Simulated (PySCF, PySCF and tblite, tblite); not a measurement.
# C7H9FO: conformers and averaged spectra, part 2 of 3

PySCF and tblite. Atoms count from 0.

### Step 5. Shieldings, conformer 1: KT2/pcSseg-1 in tetrahydrofuran

Job settings and geometry (Å):

```
{"job": {"xc": "KT2", "basis": "pcSseg-1", "solvent": "tetrahydrofuran", "kind": "nmr", "pop": true}, "charge": 0, "multiplicity": 1}
C     -1.928373     0.822197     0.720419
C     -1.754244    -0.539216     0.069255
F     -2.959032    -0.921061    -0.497328
C     -0.688592    -0.539514    -1.034034
C      0.668272    -0.284988    -0.476376
C      1.524125     0.766546    -0.620452
C      2.667195     0.459758     0.159594
C      2.418861    -0.751907     0.721019
O      1.212681    -1.211320     0.343317
H     -2.215075     1.557056    -0.028229
H     -0.994178     1.128998     1.181759
H     -2.705127     0.776407     1.479624
H     -1.521840    -1.307846     0.817505
H     -0.927206     0.230009    -1.769082
H     -0.711239    -1.514337    -1.528524
H      1.365079     1.646338    -1.209478
H      3.545115     1.060209     0.279922
H      2.994818    -1.371012     1.379433
```

Standard output:

```text
coarse grid: 15360 points
cycle   1  E = -454.1629778941  dE =  1.261e+00  |g| = 8.387e-01  |ddm| = 3.885e+00
cycle   2  E = -453.9636692082  dE =  1.993e-01  |g| = 1.362e+00  |ddm| = 1.969e+00
cycle   3  E = -454.2903760367  dE = -3.267e-01  |g| = 1.904e-01  |ddm| = 1.374e+00
cycle   4  E = -454.2975735870  dE = -7.198e-03  |g| = 6.027e-02  |ddm| = 1.928e-01
cycle   5  E = -454.2982349071  dE = -6.613e-04  |g| = 2.868e-02  |ddm| = 6.843e-02
cycle   6  E = -454.2984331980  dE = -1.983e-04  |g| = 6.429e-03  |ddm| = 2.985e-02
cycle   7  E = -454.2984414611  dE = -8.263e-06  |g| = 2.316e-03  |ddm| = 6.155e-03
final grid: 149616 points
cycle   8  E = -454.3821909669  dE = -2.989e-04  |g| = 2.569e-02  |ddm| = 9.605e-02
cycle   9  E = -454.3819709904  dE =  2.200e-04  |g| = 4.465e-02  |ddm| = 5.828e-02
cycle  10  E = -454.3823046952  dE = -3.337e-04  |g| = 3.252e-03  |ddm| = 3.936e-02
cycle  11  E = -454.3823067752  dE = -2.080e-06  |g| = 7.806e-04  |ddm| = 3.520e-03
cycle  12  E = -454.3823068813  dE = -1.061e-07  |g| = 3.875e-04  |ddm| = 8.659e-04
cycle  13  E = -454.3823069128  dE = -3.154e-08  |g| = 9.067e-05  |ddm| = 3.534e-04
cycle  14  E = -454.3823069143  dE = -1.498e-09  |g| = 3.265e-05  |ddm| = 9.063e-05
cycle  15  E = -454.3823069146  dE = -2.748e-10  |g| = 7.672e-06  |ddm| = 3.525e-05
converged SCF energy = -454.3823069146

GIAO shielding tensors (ppm)
atom      isotropic    diamagn.    paramagn.     s11        s22        s33       span
  0 C      163.789     250.175     -86.387    151.460    155.584    184.322     32.862
  1 C       91.915     247.886    -155.971     53.961     72.873    148.911     94.949
  2 F      361.492     472.043    -110.551    340.236    359.647    384.593     44.357
  3 C      144.436     248.390    -103.955    123.370    146.423    163.514     40.144
  4 C       37.694     259.759    -222.065    -26.989     41.044     99.028    126.017
  5 C       78.872     252.856    -173.984      1.203     80.417    154.996    153.794
  6 C       77.467     256.436    -178.969     -2.328     74.118    160.610    162.938
  7 C       47.041     250.438    -203.397    -21.009     55.568    106.563    127.572
  8 O       38.656     399.937    -361.281    -92.097    -38.254    246.319    338.415
  9 H       30.559      30.342       0.218     27.275     28.961     35.442      8.167
 10 H       30.490      32.177      -1.688     25.142     31.986     34.341      9.198
 11 H       30.073      28.197       1.876     26.238     27.387     36.595     10.357
 12 H       26.242      31.527      -5.285     22.902     26.766     29.059      6.156
 13 H       28.743      31.389      -2.645     25.396     28.765     32.070      6.674
 14 H       27.993      28.935      -0.942     24.464     27.113     32.401      7.937
 15 H       25.148      33.974      -8.826     22.881     25.066     27.499      4.618
 16 H       25.024      31.283      -6.259     23.226     25.125     26.721      3.495
 17 H       23.971      29.755      -5.784     21.137     24.559     26.217      5.080
```

Wall time 29 s (1 thread of Arm Neoverse V1, shared host); peak memory 0.89 GiB.

Key values: HOMO -5.45 eV, LUMO -0.69 eV; dipole 2.19 D.

### Step 6. Single-point energy, conformer 1: PBE0/def2-SVP in tetrahydrofuran

The job, as its differences from that of step 5:

```diff
@@ -1,2 +1,2 @@
-{"job": {"xc": "KT2", "basis": "pcSseg-1", "solvent": "tetrahydrofuran", "kind": "nmr", "pop": true}, "charge": 0, "multiplicity": 1}
+{"job": {"xc": "PBE0", "basis": "def2-SVP", "solvent": "tetrahydrofuran", "kind": "sp"}, "charge": 0, "multiplicity": 1}
 C     -1.928373     0.822197     0.720419
```

Standard output:

```text
coarse grid: 15360 points
cycle   1  E = -446.2400626143  dE =  1.411e+00  |g| = 6.286e-01  |ddm| = 4.585e+00
cycle   2  E = -446.2042615254  dE =  3.580e-02  |g| = 7.915e-01  |ddm| = 1.441e+00
cycle   3  E = -446.3173830939  dE = -1.131e-01  |g| = 8.353e-02  |ddm| = 8.544e-01
cycle   4  E = -446.3187320955  dE = -1.349e-03  |g| = 3.190e-02  |ddm| = 1.075e-01
cycle   5  E = -446.3189651262  dE = -2.330e-04  |g| = 8.893e-03  |ddm| = 3.836e-02
cycle   6  E = -446.3189820556  dE = -1.693e-05  |g| = 3.524e-03  |ddm| = 1.145e-02
cycle   7  E = -446.3189850089  dE = -2.953e-06  |g| = 4.549e-04  |ddm| = 3.430e-03
final grid: 149616 points
cycle   8  E = -446.3892455776  dE = -3.771e-05  |g| = 1.114e-02  |ddm| = 4.228e-02
cycle   9  E = -446.3892202478  dE =  2.533e-05  |g| = 1.626e-02  |ddm| = 2.262e-02
cycle  10  E = -446.3892719552  dE = -5.171e-05  |g| = 1.783e-03  |ddm| = 1.337e-02
cycle  11  E = -446.3892726597  dE = -7.045e-07  |g| = 3.160e-04  |ddm| = 1.828e-03
cycle  12  E = -446.3892726781  dE = -1.837e-08  |g| = 1.384e-04  |ddm| = 4.831e-04
cycle  13  E = -446.3892726821  dE = -3.980e-09  |g| = 2.185e-05  |ddm| = 1.433e-04
cycle  14  E = -446.3892726822  dE = -8.458e-11  |g| = 1.103e-05  |ddm| = 3.406e-05
converged SCF energy = -446.3892726822
```

Run time: 12 s. Hardware: 1 thread of Arm Neoverse V1, shared host; peak memory 0.71 GiB.

Key values: HOMO -6.42 eV, LUMO 0.40 eV; dipole 2.18 D.

### Step 7. Shieldings, conformer 2: KT2/pcSseg-1 in tetrahydrofuran

Job settings and geometry (Å):

```
{"job": {"xc": "KT2", "basis": "pcSseg-1", "solvent": "tetrahydrofuran", "kind": "nmr", "pop": false}, "charge": 0, "multiplicity": 1}
C     -2.157067     0.440459     0.844095
C     -1.566659    -0.884865     0.396610
F     -2.588909    -1.694919    -0.070826
C     -0.532363    -0.731521    -0.727711
C      0.722308    -0.099406    -0.235187
C      1.855346    -0.639398     0.298330
C      2.703375     0.449587     0.618532
C      2.022376     1.568686     0.258446
O      0.822787     1.247719    -0.256908
H     -2.640552     0.933029     0.003606
H     -1.369906     1.082557     1.227234
H     -2.896123     0.276455     1.624407
H     -1.125449    -1.427037     1.243765
H     -0.964383    -0.121491    -1.523184
H     -0.308145    -1.722742    -1.125300
H      2.063937    -1.680089     0.438446
H      3.680075     0.399355     1.053556
H      2.270592     2.609939     0.310961
```

Standard output:

```text
coarse grid: 15360 points
cycle   1  E = -454.1623676597  dE =  1.262e+00  |g| = 8.383e-01  |ddm| = 3.882e+00
cycle   2  E = -453.9625062418  dE =  1.999e-01  |g| = 1.363e+00  |ddm| = 1.998e+00
cycle   3  E = -454.2895163136  dE = -3.270e-01  |g| = 1.922e-01  |ddm| = 1.397e+00
cycle   4  E = -454.2968549361  dE = -7.339e-03  |g| = 6.067e-02  |ddm| = 1.931e-01
cycle   5  E = -454.2975165482  dE = -6.616e-04  |g| = 2.928e-02  |ddm| = 6.791e-02
cycle   6  E = -454.2977213283  dE = -2.048e-04  |g| = 6.456e-03  |ddm| = 3.018e-02
cycle   7  E = -454.2977295827  dE = -8.254e-06  |g| = 2.383e-03  |ddm| = 6.652e-03
final grid: 149616 points
cycle   8  E = -454.3820971775  dE = -3.070e-04  |g| = 2.508e-02  |ddm| = 9.272e-02
cycle   9  E = -454.3818853939  dE =  2.118e-04  |g| = 4.360e-02  |ddm| = 5.683e-02
cycle  10  E = -454.3822058115  dE = -3.204e-04  |g| = 3.207e-03  |ddm| = 3.874e-02
cycle  11  E = -454.3822078196  dE = -2.008e-06  |g| = 7.447e-04  |ddm| = 3.418e-03
cycle  12  E = -454.3822079131  dE = -9.347e-08  |g| = 3.906e-04  |ddm| = 8.463e-04
cycle  13  E = -454.3822079428  dE = -2.972e-08  |g| = 9.497e-05  |ddm| = 3.309e-04
cycle  14  E = -454.3822079444  dE = -1.613e-09  |g| = 3.255e-05  |ddm| = 9.259e-05
cycle  15  E = -454.3822079447  dE = -2.777e-10  |g| = 6.489e-06  |ddm| = 3.386e-05
converged SCF energy = -454.3822079447

GIAO shielding tensors (ppm)
atom      isotropic    diamagn.    paramagn.     s11        s22        s33       span
  0 C      162.802     249.913     -87.111    151.712    152.678    184.016     32.304
  1 C       88.865     247.646    -158.781     54.452     69.272    142.872     88.420
  2 F      351.051     472.267    -121.216    320.099    353.548    379.505     59.406
  3 C      144.558     247.867    -103.308    122.823    146.577    164.275     41.452
  4 C       38.163     258.571    -220.408    -27.641     43.719     98.410    126.051
  5 C       79.433     252.993    -173.560      2.108     78.439    157.753    155.645
  6 C       76.693     257.008    -180.315     -3.001     73.556    159.525    162.526
  7 C       47.442     250.074    -202.632    -18.567     54.062    106.832    125.399
  8 O       34.141     399.244    -365.103    -88.401    -42.429    233.252    321.653
  9 H       30.335      29.909       0.427     27.451     28.630     34.926      7.475
 10 H       30.341      31.743      -1.402     24.969     31.472     34.582      9.613
 11 H       30.016      27.717       2.300     26.001     27.362     36.686     10.685
 12 H       26.680      31.617      -4.937     23.771     27.515     28.754      4.983
 13 H       28.647      30.473      -1.826     26.076     28.062     31.803      5.727
 14 H       28.119      30.422      -2.302     23.648     28.155     32.555      8.906
 15 H       25.086      33.874      -8.788     22.523     25.088     27.647      5.124
 16 H       24.945      31.243      -6.297     23.117     25.103     26.616      3.499
 17 H       24.029      29.763      -5.734     21.134     24.529     26.424      5.291
```

Run time: 24 s. Hardware: 1 thread of Arm Neoverse V1, shared host; peak memory 0.8 GiB.

Key values: HOMO -5.46 eV, LUMO -0.71 eV; dipole 1.97 D.

### Step 8. Single-point energy, conformer 2: PBE0/def2-SVP in tetrahydrofuran

The job, as its differences from that of step 7:

```diff
@@ -1,2 +1,2 @@
-{"job": {"xc": "KT2", "basis": "pcSseg-1", "solvent": "tetrahydrofuran", "kind": "nmr", "pop": false}, "charge": 0, "multiplicity": 1}
+{"job": {"xc": "PBE0", "basis": "def2-SVP", "solvent": "tetrahydrofuran", "kind": "sp"}, "charge": 0, "multiplicity": 1}
 C     -2.157067     0.440459     0.844095
```

Standard output:

```text
coarse grid: 15360 points
cycle   1  E = -446.2394555641  dE =  1.412e+00  |g| = 6.276e-01  |ddm| = 4.576e+00
cycle   2  E = -446.2037002150  dE =  3.576e-02  |g| = 7.909e-01  |ddm| = 1.429e+00
cycle   3  E = -446.3165507496  dE = -1.129e-01  |g| = 8.370e-02  |ddm| = 8.433e-01
cycle   4  E = -446.3179075931  dE = -1.357e-03  |g| = 3.169e-02  |ddm| = 1.062e-01
cycle   5  E = -446.3181363511  dE = -2.288e-04  |g| = 8.974e-03  |ddm| = 3.724e-02
cycle   6  E = -446.3181534957  dE = -1.714e-05  |g| = 3.532e-03  |ddm| = 1.136e-02
cycle   7  E = -446.3181564440  dE = -2.948e-06  |g| = 4.890e-04  |ddm| = 3.452e-03
final grid: 149616 points
cycle   8  E = -446.3889120867  dE = -3.862e-05  |g| = 1.105e-02  |ddm| = 3.828e-02
cycle   9  E = -446.3888875542  dE =  2.453e-05  |g| = 1.604e-02  |ddm| = 2.250e-02
cycle  10  E = -446.3889381165  dE = -5.056e-05  |g| = 1.817e-03  |ddm| = 1.317e-02
cycle  11  E = -446.3889388437  dE = -7.273e-07  |g| = 3.134e-04  |ddm| = 1.838e-03
cycle  12  E = -446.3889388613  dE = -1.757e-08  |g| = 1.433e-04  |ddm| = 4.879e-04
cycle  13  E = -446.3889388656  dE = -4.262e-09  |g| = 2.165e-05  |ddm| = 1.422e-04
cycle  14  E = -446.3889388656  dE = -8.288e-11  |g| = 1.161e-05  |ddm| = 3.290e-05
converged SCF energy = -446.3889388656
```

Run time: 12 s. Hardware: 1 thread of Arm Neoverse V1, shared host; peak memory 0.73 GiB.

In short: HOMO -6.43 eV, LUMO 0.39 eV; dipole 1.95 D.

### Step 9. Shieldings, conformer 3: KT2/pcSseg-1 in tetrahydrofuran

Job settings and geometry (Å):

```
{"job": {"xc": "KT2", "basis": "pcSseg-1", "solvent": "tetrahydrofuran", "kind": "nmr", "pop": false}, "charge": 0, "multiplicity": 1}
C     -2.921564    -0.305594     0.198529
C     -1.474430    -0.220330     0.656830
F     -1.153892    -1.389447     1.325122
C     -0.498932    -0.046740    -0.514773
C      0.900163     0.160011    -0.043274
C      1.874392    -0.720253     0.321749
C      2.986981     0.062493     0.718466
C      2.605009     1.357338     0.566915
O      1.342352     1.428539     0.108366
H     -3.035464    -1.104948    -0.529972
H     -3.223714     0.635299    -0.251546
H     -3.566590    -0.515751     1.048125
H     -1.340207     0.584693     1.391152
H     -0.811982     0.820030    -1.097520
H     -0.546269    -0.940137    -1.139507
H      1.805046    -1.788178     0.314851
H      3.934619    -0.294299     1.066020
H      3.115723     2.283592     0.740678
```

Standard output:

```text
coarse grid: 15360 points
cycle   1  E = -454.1614277431  dE =  1.259e+00  |g| = 8.394e-01  |ddm| = 3.903e+00
cycle   2  E = -453.9594504577  dE =  2.020e-01  |g| = 1.367e+00  |ddm| = 1.691e+00
cycle   3  E = -454.2899015077  dE = -3.305e-01  |g| = 1.871e-01  |ddm| = 1.130e+00
cycle   4  E = -454.2967974073  dE = -6.896e-03  |g| = 5.966e-02  |ddm| = 1.775e-01
cycle   5  E = -454.2974205742  dE = -6.232e-04  |g| = 2.976e-02  |ddm| = 6.755e-02
cycle   6  E = -454.2976304042  dE = -2.098e-04  |g| = 6.426e-03  |ddm| = 3.012e-02
cycle   7  E = -454.2976386250  dE = -8.221e-06  |g| = 2.157e-03  |ddm| = 5.742e-03
final grid: 149616 points
cycle   8  E = -454.3816782405  dE = -3.074e-04  |g| = 2.500e-02  |ddm| = 9.192e-02
cycle   9  E = -454.3814799817  dE =  1.983e-04  |g| = 4.283e-02  |ddm| = 4.635e-02
cycle  10  E = -454.3817851378  dE = -3.052e-04  |g| = 3.413e-03  |ddm| = 3.032e-02
cycle  11  E = -454.3817875810  dE = -2.443e-06  |g| = 6.702e-04  |ddm| = 3.681e-03
cycle  12  E = -454.3817876690  dE = -8.795e-08  |g| = 2.959e-04  |ddm| = 7.955e-04
cycle  13  E = -454.3817876880  dE = -1.906e-08  |g| = 1.099e-04  |ddm| = 3.325e-04
cycle  14  E = -454.3817876907  dE = -2.662e-09  |g| = 2.979e-05  |ddm| = 9.806e-05
cycle  15  E = -454.3817876909  dE = -1.763e-10  |g| = 7.282e-06  |ddm| = 2.582e-05
converged SCF energy = -454.3817876909

GIAO shielding tensors (ppm)
atom      isotropic    diamagn.    paramagn.     s11        s22        s33       span
  0 C      162.302     248.190     -85.888    144.058    155.800    187.047     42.990
  1 C       91.544     244.307    -152.763     58.658     79.596    136.377     77.719
  2 F      361.783     478.044    -116.261    346.724    366.386    372.240     25.516
  3 C      144.767     250.727    -105.960    128.570    139.902    165.828     37.257
  4 C       36.030     256.626    -220.596    -27.684     37.136     98.639    126.323
  5 C       79.510     252.715    -173.205      0.494     79.634    158.403    157.909
  6 C       77.068     257.241    -180.173     -2.708     74.640    159.272    161.979
  7 C       48.488     249.791    -201.303    -17.861     56.189    107.135    124.995
  8 O       36.901     398.892    -361.992    -84.510    -35.322    230.534    315.044
  9 H       30.225      29.060       1.165     26.952     28.933     34.789      7.837
 10 H       30.346      28.574       1.772     26.115     28.556     36.368     10.254
 11 H       29.889      27.015       2.875     26.197     27.238     36.233     10.036
 12 H       26.737      31.314      -4.577     24.183     26.538     29.489      5.306
 13 H       28.609      31.694      -3.084     23.548     29.745     32.535      8.987
 14 H       28.607      32.024      -3.417     24.603     29.159     32.061      7.458
 15 H       25.108      34.322      -9.214     22.565     24.931     27.828      5.263
 16 H       24.975      31.137      -6.162     23.138     25.156     26.631      3.493
 17 H       24.028      29.329      -5.301     21.154     24.548     26.382      5.228
```

Run time: 24 s. Hardware: 1 thread of Arm Neoverse V1, shared host; peak memory 0.91 GiB.

Key values: HOMO -5.38 eV, LUMO -0.62 eV; dipole 1.59 D.

### Step 10. Single-point energy, conformer 3: PBE0/def2-SVP in tetrahydrofuran

The job, as its differences from that of step 9:

```diff
@@ -1,2 +1,2 @@
-{"job": {"xc": "KT2", "basis": "pcSseg-1", "solvent": "tetrahydrofuran", "kind": "nmr", "pop": false}, "charge": 0, "multiplicity": 1}
+{"job": {"xc": "PBE0", "basis": "def2-SVP", "solvent": "tetrahydrofuran", "kind": "sp"}, "charge": 0, "multiplicity": 1}
 C     -2.921564    -0.305594     0.198529
```

Standard output:

```text
coarse grid: 15360 points
cycle   1  E = -446.2392853284  dE =  1.407e+00  |g| = 6.282e-01  |ddm| = 4.589e+00
cycle   2  E = -446.2039725584  dE =  3.531e-02  |g| = 7.903e-01  |ddm| = 1.217e+00
cycle   3  E = -446.3170652281  dE = -1.131e-01  |g| = 8.030e-02  |ddm| = 6.939e-01
cycle   4  E = -446.3183170417  dE = -1.252e-03  |g| = 2.989e-02  |ddm| = 9.719e-02
cycle   5  E = -446.3185195941  dE = -2.026e-04  |g| = 8.588e-03  |ddm| = 3.460e-02
cycle   6  E = -446.3185345332  dE = -1.494e-05  |g| = 3.712e-03  |ddm| = 1.107e-02
cycle   7  E = -446.3185377035  dE = -3.170e-06  |g| = 5.496e-04  |ddm| = 3.541e-03
final grid: 149616 points
cycle   8  E = -446.3891642349  dE = -3.640e-05  |g| = 1.127e-02  |ddm| = 3.693e-02
cycle   9  E = -446.3891378378  dE =  2.640e-05  |g| = 1.650e-02  |ddm| = 2.210e-02
cycle  10  E = -446.3891910455  dE = -5.321e-05  |g| = 1.853e-03  |ddm| = 1.285e-02
cycle  11  E = -446.3891918133  dE = -7.678e-07  |g| = 3.076e-04  |ddm| = 1.881e-03
cycle  12  E = -446.3891918304  dE = -1.709e-08  |g| = 1.361e-04  |ddm| = 4.203e-04
cycle  13  E = -446.3891918343  dE = -3.880e-09  |g| = 1.769e-05  |ddm| = 1.283e-04
cycle  14  E = -446.3891918343  dE = -5.195e-11  |g| = 9.634e-06  |ddm| = 2.823e-05
converged SCF energy = -446.3891918343
```

Run time: 12 s. Hardware: 1 thread of Arm Neoverse V1, shared host; peak memory 0.73 GiB.

This run: HOMO -6.35 eV, LUMO 0.47 eV; dipole 1.60 D.

### Step 11. Shieldings, conformer 4: KT2/pcSseg-1 in tetrahydrofuran

Job settings and geometry (Å):

```
{"job": {"xc": "KT2", "basis": "pcSseg-1", "solvent": "tetrahydrofuran", "kind": "nmr", "pop": false}, "charge": 0, "multiplicity": 1}
C     -1.657026     0.880313     0.917040
C     -1.873386    -0.055807    -0.259764
F     -1.878974     0.685716    -1.428744
C     -0.795624    -1.143471    -0.374912
C      0.583148    -0.575545    -0.406752
C      1.260182     0.101564    -1.377028
C      2.527938     0.416821    -0.828212
C      2.526185    -0.092027     0.431738
O      1.352817    -0.693315     0.698380
H     -0.696222     1.380092     0.822333
H     -1.675218     0.314656     1.843927
H     -2.439933     1.634073     0.942550
H     -2.865804    -0.524322    -0.209521
H     -0.978687    -1.710548    -1.290190
H     -0.884258    -1.811040     0.482377
H      0.896064     0.348738    -2.352645
H      3.323910     0.946850    -1.309555
H      3.266130    -0.096431     1.207133
```

Standard output:

```text
coarse grid: 15360 points
cycle   1  E = -454.1619421031  dE =  1.262e+00  |g| = 8.376e-01  |ddm| = 3.895e+00
cycle   2  E = -453.9614498293  dE =  2.005e-01  |g| = 1.363e+00  |ddm| = 1.772e+00
cycle   3  E = -454.2899361272  dE = -3.285e-01  |g| = 1.873e-01  |ddm| = 1.205e+00
cycle   4  E = -454.2967292073  dE = -6.793e-03  |g| = 6.170e-02  |ddm| = 1.802e-01
cycle   5  E = -454.2974123681  dE = -6.832e-04  |g| = 2.934e-02  |ddm| = 6.932e-02
cycle   6  E = -454.2976133513  dE = -2.010e-04  |g| = 6.707e-03  |ddm| = 3.021e-02
cycle   7  E = -454.2976225782  dE = -9.227e-06  |g| = 2.008e-03  |ddm| = 6.242e-03
final grid: 149616 points
cycle   8  E = -454.3823915514  dE = -3.178e-04  |g| = 2.502e-02  |ddm| = 9.267e-02
cycle   9  E = -454.3821899264  dE =  2.016e-04  |g| = 4.296e-02  |ddm| = 4.856e-02
cycle  10  E = -454.3824985683  dE = -3.086e-04  |g| = 3.398e-03  |ddm| = 3.250e-02
cycle  11  E = -454.3825008985  dE = -2.330e-06  |g| = 7.834e-04  |ddm| = 3.639e-03
cycle  12  E = -454.3825010096  dE = -1.112e-07  |g| = 3.974e-04  |ddm| = 8.841e-04
cycle  13  E = -454.3825010462  dE = -3.661e-08  |g| = 1.047e-04  |ddm| = 4.238e-04
cycle  14  E = -454.3825010486  dE = -2.326e-09  |g| = 2.881e-05  |ddm| = 9.401e-05
cycle  15  E = -454.3825010487  dE = -1.761e-10  |g| = 7.763e-06  |ddm| = 2.626e-05
converged SCF energy = -454.3825010487

GIAO shielding tensors (ppm)
atom      isotropic    diamagn.    paramagn.     s11        s22        s33       span
  0 C      164.952     250.985     -86.032    148.688    162.101    184.068     35.380
  1 C       92.225     244.285    -152.061     57.333     77.882    141.459     84.126
  2 F      366.115     478.741    -112.625    321.563    372.166    404.617     83.055
  3 C      145.840     249.132    -103.293    132.548    143.334    161.638     29.091
  4 C       37.288     258.717    -221.429    -27.937     39.888     99.912    127.850
  5 C       78.756     252.661    -173.905     -1.273     78.689    158.852    160.125
  6 C       76.589     256.341    -179.752     -3.338     74.019    159.087    162.425
  7 C       48.427     250.605    -202.178    -17.201     54.664    107.818    125.019
  8 O       29.553     399.290    -369.737    -86.239    -50.925    225.824    312.063
  9 H       30.808      32.404      -1.596     26.590     32.093     33.741      7.151
 10 H       30.660      30.466       0.194     26.252     28.845     36.882     10.629
 11 H       30.188      28.149       2.039     26.191     27.500     36.874     10.684
 12 H       26.262      28.784      -2.522     23.493     25.644     29.647      6.154
 13 H       28.029      29.538      -1.509     23.981     26.776     33.330      9.349
 14 H       28.637      30.275      -1.639     24.694     27.853     33.363      8.670
 15 H       25.059      34.038      -8.979     22.253     24.772     28.151      5.897
 16 H       24.902      31.278      -6.376     23.114     25.071     26.522      3.407
 17 H       23.995      29.838      -5.843     21.181     24.403     26.402      5.221
```

Wall time 24 s (1 thread of Arm Neoverse V1, shared host); peak memory 0.95 GiB.

Key values: HOMO -5.38 eV, LUMO -0.63 eV; dipole 1.45 D.

(Part 2 of 3 ends here.)
